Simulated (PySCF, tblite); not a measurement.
# C6H15BN2O: geometry, infrared bands and NMR shifts

What infrared bands and NMR shifts should C6H15BN2O (`C=C[C@](CC)(CO)B(N)N`) show?

Programs: tblite 0.8.0 and PySCF 2.14.0, with density-fitted response routines of our own. Each step states its level of theory. These are calculated values for one molecule in the gas phase, unless marked as measured. Atoms are numbered from 0 throughout.

### Step 1. Starting geometry

25 atoms, charge 0, multiplicity 1; geometry from: force field or distance geometry start.

Bonds of the start (Å): C0–C1 1.32, C1–C2 1.50, C2–C3 1.51, C3–C4 1.52, C2–C5 1.48, C5–O6 1.41, C2–B7 1.60, B7–N8 1.52, B7–N9 1.51, C0–H10 1.09, C0–H11 1.09, C1–H12 1.09, C3–H13 1.11, C3–H14 1.10, C4–H15 1.11, C4–H16 1.11, C4–H17 1.12, C5–H18 1.11, C5–H19 1.11, O6–H20 1.00, N8–H21 1.04, N8–H22 1.07, N9–H23 1.02, N9–H24 1.04.

### Step 2. Relaxing the molecule with GFN2-xTB

What the job is given:

```
{"job": {"kind": "relax", "xc": "GFN2-xTB", "basis": "xTB"}, "charge": 0, "multiplicity": 1}
C     -0.853500    -2.128600    -0.296300
C      0.158000    -1.474700     0.245100
C      0.164800     0.022900     0.181800
C      0.956000     0.368700    -1.058800
C      2.357600    -0.193100    -0.872500
C      0.602300     0.693200     1.428700
O      0.542600     2.083800     1.192200
B     -1.387300     0.399000     0.045300
N     -2.231000     0.034400     1.260600
N     -2.022500     1.037000    -1.161400
H     -0.885400    -3.213500    -0.256600
H     -1.693300    -1.631900    -0.786900
H      0.975500    -1.981100     0.752700
H      0.555500    -0.153300    -1.948600
H      0.995900     1.456000    -1.206300
H      2.666500    -0.201800     0.190800
H      2.425100    -1.246100    -1.215900
H      3.115000     0.422600    -1.413400
H     -0.131900     0.484400     2.231500
H      1.597500     0.381400     1.816500
H     -0.124500     2.187800     0.447900
H     -1.828200    -0.802000     1.723200
H     -2.196300     0.859500     1.946700
H     -2.011400     2.053800    -1.183400
H     -1.758100     0.565900    -2.053900
```

The run is started by

```bash
$ OMP_NUM_THREADS=1 python probes_run.py task.json out
```

The driver reads the jobs from task.json and runs them one after another.

Output:

```text
step      E/eV     max force
  0    -858.74357    2.422
  1    -859.13329    1.076
  2    -859.30134    0.919
  3    -859.36796    0.809
  4    -859.46159    0.925
  5    -859.58224    0.892
  6    -859.67234    0.746
  7    -859.79184    1.115
  8    -859.91791    0.944
  9    -860.03612    0.875
 10    -860.14633    0.714
 11    -860.26219    1.185
 12    -860.40980    1.485
 13    -860.54210    1.532
 14    -860.53268    2.107
 15    -860.71625    0.950
 16    -860.75689    0.676
 17    -860.80877    0.462
 18    -860.86562    0.780
 19    -860.90539    0.616
 20    -860.95584    0.298
 21    -860.97335    0.283
 22    -860.99611    0.344
 23    -861.01513    0.327
 24    -861.03038    0.241
 25    -861.04119    0.227
 26    -861.04954    0.281
 27    -861.05717    0.199
 28    -861.06415    0.143
 29    -861.06896    0.181
 30    -861.07613    0.179
 31    -861.08219    0.164
 32    -861.08735    0.131
 33    -861.09116    0.148
 34    -861.09519    0.146
 35    -861.10008    0.162
 36    -861.10516    0.172
 37    -861.10914    0.149
 38    -861.11223    0.125
 39    -861.11560    0.135
 40    -861.11965    0.148
 41    -861.12397    0.138
 42    -861.12767    0.115
 43    -861.13047    0.109
 44    -861.13291    0.100
 45    -861.13520    0.091
 46    -861.13703    0.079
 47    -861.13841    0.068
 48    -861.13965    0.078
 49    -861.14093    0.087
 50    -861.14223    0.090
 51    -861.14322    0.075
 52    -861.14388    0.055
 53    -861.14441    0.053
 54    -861.14501    0.056
 55    -861.14572    0.053
 56    -861.14639    0.048
 57    -861.14688    0.040
 58    -861.14720    0.040
 59    -861.14742    0.032
 60    -861.14761    0.025
 61    -861.14781    0.038
 62    -861.14806    0.038
 63    -861.14838    0.039
 64    -861.14878    0.040
 65    -861.14922    0.043
 66    -861.14963    0.047
 67    -861.15001    0.045
 68    -861.15037    0.046
 69    -861.15074    0.041
 70    -861.15115    0.048
 71    -861.15160    0.047
 72    -861.15204    0.041
 73    -861.15250    0.048
 74    -861.15305    0.058
 75    -861.15367    0.067
 76    -861.15426    0.061
 77    -861.15468    0.041
 78    -861.15495    0.033
 79    -861.15518    0.042
 80    -861.15547    0.045
 81    -861.15569    0.027
 82    -861.15584    0.024
 83    -861.15597    0.022
 84    -861.15615    0.028
 85    -861.15639    0.035
 86    -861.15667    0.032
 87    -861.15697    0.035
 88    -861.15731    0.044
 89    -861.15777    0.046
 90    -861.15829    0.042
 91    -861.15874    0.035
 92    -861.15904    0.032
 93    -861.15930    0.035
 94    -861.15962    0.037
 95    -861.16000    0.039
 96    -861.16036    0.042
 97    -861.16065    0.039
 98    -861.16092    0.032
 99    -861.16125    0.044
100    -861.16172    0.030
101    -861.16202    0.031
102    -861.16225    0.033
103    -861.16246    0.030
104    -861.16272    0.034
105    -861.16301    0.039
106    -861.16324    0.032
107    -861.16343    0.037
108    -861.16367    0.033
109    -861.16404    0.039
110    -861.16457    0.058
111    -861.16512    0.074
112    -861.16570    0.068
113    -861.16648    0.059
114    -861.16739    0.070
115    -861.16812    0.052
116    -861.16831    0.094
117    -861.16903    0.040
118    -861.16942    0.043
119    -861.17097    0.059
120    -861.17165    0.076
121    -861.17230    0.059
122    -861.17270    0.037
123    -861.17302    0.048
124    -861.17341    0.052
125    -861.17393    0.058
126    -861.17429    0.043
127    -861.17464    0.045
128    -861.17507    0.046
129    -861.17550    0.035
130    -861.17583    0.038
131    -861.17600    0.045
132    -861.17616    0.061
133    -861.17633    0.042
134    -861.17648    0.024
135    -861.17663    0.021
136    -861.17673    0.023
137    -861.17686    0.023
138    -861.17698    0.025
139    -861.17711    0.030
140    -861.17724    0.030
141    -861.17735    0.023
142    -861.17744    0.017
143    -861.17751    0.018
144    -861.17758    0.015
145    -861.17765    0.018
146    -861.17770    0.015
147    -861.17774    0.014
148    -861.17778    0.018
149    -861.17784    0.015
150    -861.17796    0.018
151    -861.17806    0.023
152    -861.17816    0.019
153    -861.17826    0.020
154    -861.17837    0.021
155    -861.17848    0.019
156    -861.17858    0.021
157    -861.17865    0.017
158    -861.17871    0.013
159    -861.17877    0.015
160    -861.17883    0.016
161    -861.17890    0.016
162    -861.17898    0.018
163    -861.17904    0.015
164    -861.17910    0.018
165    -861.17915    0.016
166    -861.17919    0.013
167    -861.17923    0.012
168    -861.17926    0.010
169    -861.17929    0.014
170    -861.17932    0.014
171    -861.17936    0.011
172    -861.17940    0.011
173    -861.17944    0.013
174    -861.17948    0.011
175    -861.17951    0.009
```

Along the way: (not every step is listed)

```
step  energy from step 0 (eV)  largest force (eV/Å)
   0                   0.0000                2.4220
   1                  -0.3897                1.0757
   2                  -0.5578                0.9191
   3                  -0.6244                0.8086
   4                  -0.7180                0.9254
   5                  -0.8387                0.8922
   6                  -0.9288                0.7463
   7                  -1.0483                1.1148
   8                  -1.1743                0.9442
  24                  -2.2868                0.2406
  40                  -2.3761                0.1477
  56                  -2.4028                0.0479
  72                  -2.4085                0.0408
  88                  -2.4137                0.0440
 104                  -2.4192                0.0344
 120                  -2.4281                0.0758
 136                  -2.4332                0.0227
 152                  -2.4346                0.0188
 168                  -2.4357                0.0103
 170                  -2.4357                0.0142
 171                  -2.4358                0.0114
 172                  -2.4358                0.0112
 173                  -2.4359                0.0126
 174                  -2.4359                0.0107
 175                  -2.4359                0.0091
```

Distances of close pairs at the start and the end, largest changes first:

```
  bond  before (Å)  after (Å)  change (Å)
 B7–N8       1.524      1.399      -0.124
 B7–N9       1.506      1.407      -0.099
N8–H22       1.074      1.005      -0.069
 C2–C5       1.482      1.547      +0.065
N9–H24       1.043      1.004      -0.040
O6–H20       1.005      0.965      -0.040
 C2–C3       1.512      1.546      +0.035
N8–H21       1.037      1.003      -0.034
```

The final coordinates are the input of the step that follows.

### Step 3. Infrared spectrum with GFN2-xTB

What the job is given:

```
{"job": {"kind": "ir", "xc": "GFN2-xTB", "basis": "xTB"}, "charge": 0, "multiplicity": 1}
C     -0.352578    -2.441983    -0.179590
C      0.080070    -1.461491     0.594610
C      0.097124    -0.004838     0.221014
C      0.872652     0.215649    -1.098479
C      2.227502    -0.482719    -1.165760
C      0.787582     0.783971     1.358191
O      0.802684     2.175576     1.145698
B     -1.420980     0.571337     0.109409
N     -2.451149    -0.050960     0.823202
N     -1.685060     1.757322    -0.599411
H     -0.345123    -3.470039     0.143839
H     -0.726761    -2.259621    -1.172977
H      0.442351    -1.697132     1.588610
H      0.257523    -0.129116    -1.931632
H      1.032918     1.288977    -1.217874
H      2.895931    -0.116249    -0.391287
H      2.114789    -1.557510    -1.046490
H      2.693325    -0.290416    -2.130449
H      0.276068     0.557421     2.307374
H      1.836135     0.493334     1.458949
H     -0.100338     2.443162     0.933863
H     -2.314419    -0.898658     1.342529
H     -3.404255     0.267236     0.823062
H     -2.612519     2.130437    -0.706833
H     -1.014407     2.200453    -1.200436
```

Output:

```text
mode    cm-1     km/mol
  1      10.7      1.56
  2      42.9      0.05
  3      78.3      0.36
  4     126.2      1.30
  5     135.8      0.38
  6     166.4      1.12
  7     216.1      0.43
  8     225.2      0.28
  9     252.7      2.72
 10     288.1      4.28
 11     317.5      7.74
 12     335.1      5.08
 13     364.3     76.21
 14     423.1      1.07
 15     431.7      8.35
 16     456.3    108.80
 17     474.3      4.68
 18     486.7      3.35
 19     512.9    351.09
 20     539.5     11.81
 21     590.9     13.41
 22     610.2      2.34
 23     698.2      4.24
 24     810.6     10.74
 25     814.3      3.92
 26     877.3      8.57
 27     889.7      2.43
 28     892.5     47.66
 29     964.4      3.69
 30     994.4     10.85
 31    1020.5     11.56
 32    1029.6     31.27
 33    1061.5     18.08
 34    1080.2     73.85
 35    1107.4      1.80
 36    1162.3      1.00
 37    1180.8     25.08
 38    1192.2     11.98
 39    1257.2    162.05
 40    1273.8      5.88
 41    1310.6      2.88
 42    1323.9     43.96
 43    1337.5     10.32
 44    1352.3     54.79
 45    1383.4    221.65
 46    1409.1      3.09
 47    1414.9      6.05
 48    1483.2      0.72
 49    1487.2      2.17
 50    1504.8      1.51
 51    1510.1      1.03
 52    1534.0    176.48
 53    1536.8     87.49
 54    1700.7     16.57
 55    2843.1     88.64
 56    2966.2     30.72
 57    2969.1     44.22
 58    2981.6     29.98
 59    3023.4     40.11
 60    3029.2     67.65
 61    3040.1     38.35
 62    3045.8     35.64
 63    3095.3     32.84
 64    3119.5     61.49
 65    3498.7      9.03
 66    3505.1     18.20
 67    3508.1     20.17
 68    3549.4      2.86
 69    3555.3      1.62
```

The strongest bands and the atoms that carry them (share of the mass-weighted mode):

| cm⁻¹ | km/mol | atoms |
| --- | --- | --- |
| 364 | 76.2 | H20 38 %, H24 22 % |
| 456 | 108.8 | H22 21 %, H20 20 %, H21 14 % |
| 513 | 351.1 | H23 24 %, H21 12 %, H24 11 %, B7 10 % |
| 1257 | 162.1 | B7 53 %, C2 11 % |
| 1383 | 221.7 | B7 62 % |
| 1534 | 176.5 | H22 35 %, H21 35 %, N8 17 % |
| 1537 | 87.5 | H24 38 %, H23 37 %, N9 14 % |
| 2843 | 88.6 | H18 93 % |

### Step 4. NMR shieldings: PBE0/pcSseg-1

The job, as its differences from that of step 3:

```diff
@@ -1,2 +1,2 @@
-{"job": {"kind": "ir", "xc": "GFN2-xTB", "basis": "xTB"}, "charge": 0, "multiplicity": 1}
+{"job": {"kind": "nmr", "xc": "PBE0", "basis": "pcSseg-1"}, "charge": 0, "multiplicity": 1}
 C     -0.352578    -2.441983    -0.179590
```

Level: GIAO PBE0/pcSseg-1 NMR shielding, non-relativistic, gas phase.

Output:

```text
coarse grid: 20112 points
cycle   1  E = -446.5212263535  dE =  1.207e+00  |g| = 8.191e-01  |ddm| = 4.340e+00
cycle   2  E = -446.4553350973  dE =  6.589e-02  |g| = 1.033e+00  |ddm| = 1.619e+00
cycle   3  E = -446.6632309187  dE = -2.079e-01  |g| = 9.837e-02  |ddm| = 9.955e-01
cycle   4  E = -446.6648190888  dE = -1.588e-03  |g| = 4.194e-02  |ddm| = 1.270e-01
cycle   5  E = -446.6651781304  dE = -3.590e-04  |g| = 1.055e-02  |ddm| = 5.087e-02
cycle   6  E = -446.6651986202  dE = -2.049e-05  |g| = 4.553e-03  |ddm| = 1.159e-02
cycle   7  E = -446.6652035990  dE = -4.979e-06  |g| = 9.473e-04  |ddm| = 4.192e-03
final grid: 192232 points
cycle   8  E = -446.7285987638  dE = -8.156e-05  |g| = 1.325e-02  |ddm| = 5.544e-02
cycle   9  E = -446.7285772435  dE =  2.152e-05  |g| = 1.698e-02  |ddm| = 2.454e-02
cycle  10  E = -446.7286368950  dE = -5.965e-05  |g| = 1.504e-03  |ddm| = 1.451e-02
cycle  11  E = -446.7286373102  dE = -4.152e-07  |g| = 3.227e-04  |ddm| = 1.567e-03
cycle  12  E = -446.7286373266  dE = -1.637e-08  |g| = 1.315e-04  |ddm| = 3.117e-04
cycle  13  E = -446.7286373303  dE = -3.691e-09  |g| = 4.726e-05  |ddm| = 1.552e-04
cycle  14  E = -446.7286373308  dE = -5.275e-10  |g| = 1.253e-05  |ddm| = 5.635e-05
converged SCF energy = -446.7286373308

GIAO shielding tensors (ppm)
atom      isotropic    diamagn.    paramagn.     s11        s22        s33       span
  0 C       63.303     255.983    -192.681    -56.176     77.900    168.184    224.360
  1 C       33.253     258.410    -225.157    -92.698     39.484    152.971    245.669
  2 C      144.583     251.655    -107.072    126.554    144.539    162.655     36.102
  3 C      161.293     249.895     -88.602    148.752    161.346    173.780     25.028
  4 C      178.416     246.846     -68.430    167.415    179.711    188.121     20.706
  5 C      117.819     245.544    -127.725     83.089    109.762    160.605     77.516
  6 O      295.809     391.205     -95.396    250.391    280.124    356.912    106.521
  7 B       71.330     196.162    -124.832     47.643     54.915    111.432     63.789
  8 N      194.879     317.525    -122.647    152.216    200.712    231.708     79.493
  9 N      200.088     318.982    -118.894    149.635    213.033    237.595     87.961
 10 H       26.002      30.021      -4.019     22.670     25.555     29.781      7.110
 11 H       26.402      33.966      -7.564     21.538     25.679     31.990     10.452
 12 H       25.890      34.380      -8.489     23.270     25.139     29.263      5.993
 13 H       30.270      34.713      -4.443     25.004     30.382     35.424     10.420
 14 H       29.642      34.471      -4.828     25.159     30.396     33.372      8.213
 15 H       30.905      31.007      -0.101     25.365     30.044     37.306     11.941
 16 H       30.380      30.963      -0.584     24.447     31.259     35.433     10.986
 17 H       31.044      28.712       2.332     25.914     28.067     39.150     13.236
 18 H       28.030      32.350      -4.320     23.523     28.029     32.537      9.014
 19 H       27.981      32.343      -4.362     24.650     27.808     31.485      6.835
 20 H       30.537      34.206      -3.668     19.856     29.641     42.115     22.259
 21 H       29.194      33.406      -4.212     21.685     29.708     36.189     14.504
 22 H       29.428      30.913      -1.485     23.405     26.350     38.530     15.125
 23 H       29.350      31.303      -1.954     23.257     25.706     39.085     15.828
 24 H       29.236      34.398      -5.161     22.615     29.421     35.673     13.058
```

Wall time 2.6 min (1 thread of Intel Xeon at 2.50GHz, shared host); peak memory 1.1 GiB.

Shifts follow as δ = σ(reference) − σ, with reference shieldings (ppm) from runs at the same level and on the same kind of geometry: 1H TMS 31.72, 13C TMS 186.9, 15N NH3 267.7, 17O H2O 336.1, 11B BF3·OEt2 100.1. The references are single molecules in the gas phase, so shifts against H2O, NH3, PH3, H3PO4 or CFCl3 are not on the usual liquid scales and can be off by tens of ppm. Atoms listed in one row are averaged.

```
             atoms                                       environment  σ (ppm)  δ (ppm)  δ scaled to CDCl3
                C1                                         alkene CH     33.3    153.7              148.1
                C0                              terminal =CH2 carbon     63.3    123.6              118.7
                C5                               sp3 CH2 bonded to O    117.8     69.1               65.5
                C2  allylic fully substituted sp3 carbon bonded to B    144.6     42.3               39.4
                C3                                           sp3 CH2    161.3     25.6               23.1
                C4                                     methyl carbon    178.4      8.5                6.4
               H12                          hydrogen on an alkene CH    25.89     5.83               5.60
               H10                hydrogen on a terminal =CH2 carbon    26.00     5.72               5.49
               H11                hydrogen on a terminal =CH2 carbon    26.40     5.31               5.12
               H19                hydrogen on an sp3 CH2 bonded to O    27.98     3.74               3.63
               H18                hydrogen on an sp3 CH2 bonded to O    28.03     3.69               3.58
H21, H22, H23, H24                hydrogen on a nitrogen bonded to B    29.30     2.41                  –
               H14                            hydrogen on an sp3 CH2    29.64     2.07               2.06
               H13                            hydrogen on an sp3 CH2    30.27     1.45               1.47
               H20                     hydrogen on an alcohol oxygen    30.54     1.18                  –
     H15, H16, H17                       hydrogen on a methyl carbon    30.78     0.94               0.99
                O6                                    alcohol oxygen    295.8     40.3                  –
                B7                            boron bonded to C, 2 N     71.3     28.7                  –
            N8, N9                         nitrogen bonded to B, 2 H    197.5     70.2                  –
```

The scaled column applies a straight-line fit of computed shieldings to shifts measured in CDCl3 (root-mean-square error 0.16 ppm for H, 1.9 ppm for C).

The run also stored atomic charges by several schemes (e):

```
 atoms  Mulliken    IAO  Hirshfeld  ESP fit
    C0     -0.11  -0.33      -0.10    -0.49
    C1     -0.19  -0.13      -0.03    -0.11
    C2     -0.65  -0.13      -0.05    -0.01
    C3     -0.19  -0.24      -0.07     0.21
    C4     -0.24  -0.42      -0.12    -0.43
    C5      0.20  -0.03       0.00     0.21
    O6     -0.46  -0.56      -0.23    -0.63
    B7      0.57   0.27       0.17     0.57
N8, N9     -0.48  -0.58      -0.26    -1.02
```

Mayer bond orders: C0–C1 1.99, C1–C2 0.99, C2–C3 1.00, C3–C4 1.07, C2–C5 0.99, C5–O6 0.95, C2–B7 0.83, B7–N8 1.28, B7–N9 1.19.

### Step 5. Results

| quantity | value |
| --- | --- |
| strongest single infrared mode (GFN2-xTB) | 513 cm⁻¹, 351 km/mol |
| zero-point energy (GFN2-xTB) | 133.5 kcal/mol |
| 13C shifts against TMS (PBE0/pcSseg-1) | 153.7, 123.6, 69.1, 42.3, 25.6, 8.5 ppm |
| 1H shifts against TMS (PBE0/pcSseg-1, means over atoms taken as alike) | 5.83, 5.72, 5.31, 3.74, 3.69, 2.41, 2.07, 1.45, 1.18, 0.94 ppm |
| 17O shifts against H2O (PBE0/pcSseg-1) | 40.3 ppm |
| 11B shifts against BF3·OEt2 (PBE0/pcSseg-1) | 28.7 ppm |
| 15N shifts against NH3 (PBE0/pcSseg-1, means over atoms taken as alike) | 70.2 ppm |

What this shows: Relaxing lowered the energy by 2.436 eV in 175 steps; the close pair that moved most is B7–N8, from 1.524 to 1.399 Å. All 69 modes are real, so the xTB geometry is a minimum. The strongest single mode, at 513 cm⁻¹, has its largest shares on H23, H21, H24 and B7 (the list is cut at 4 atoms). GFN2-xTB is a fitted tight-binding method: band positions and strengths are rough. Its intensities can rank the bands wrongly. At PBE0/pcSseg-1: Shielding is most anisotropic at C1 (span 246 ppm, paramagnetic term -225 ppm).
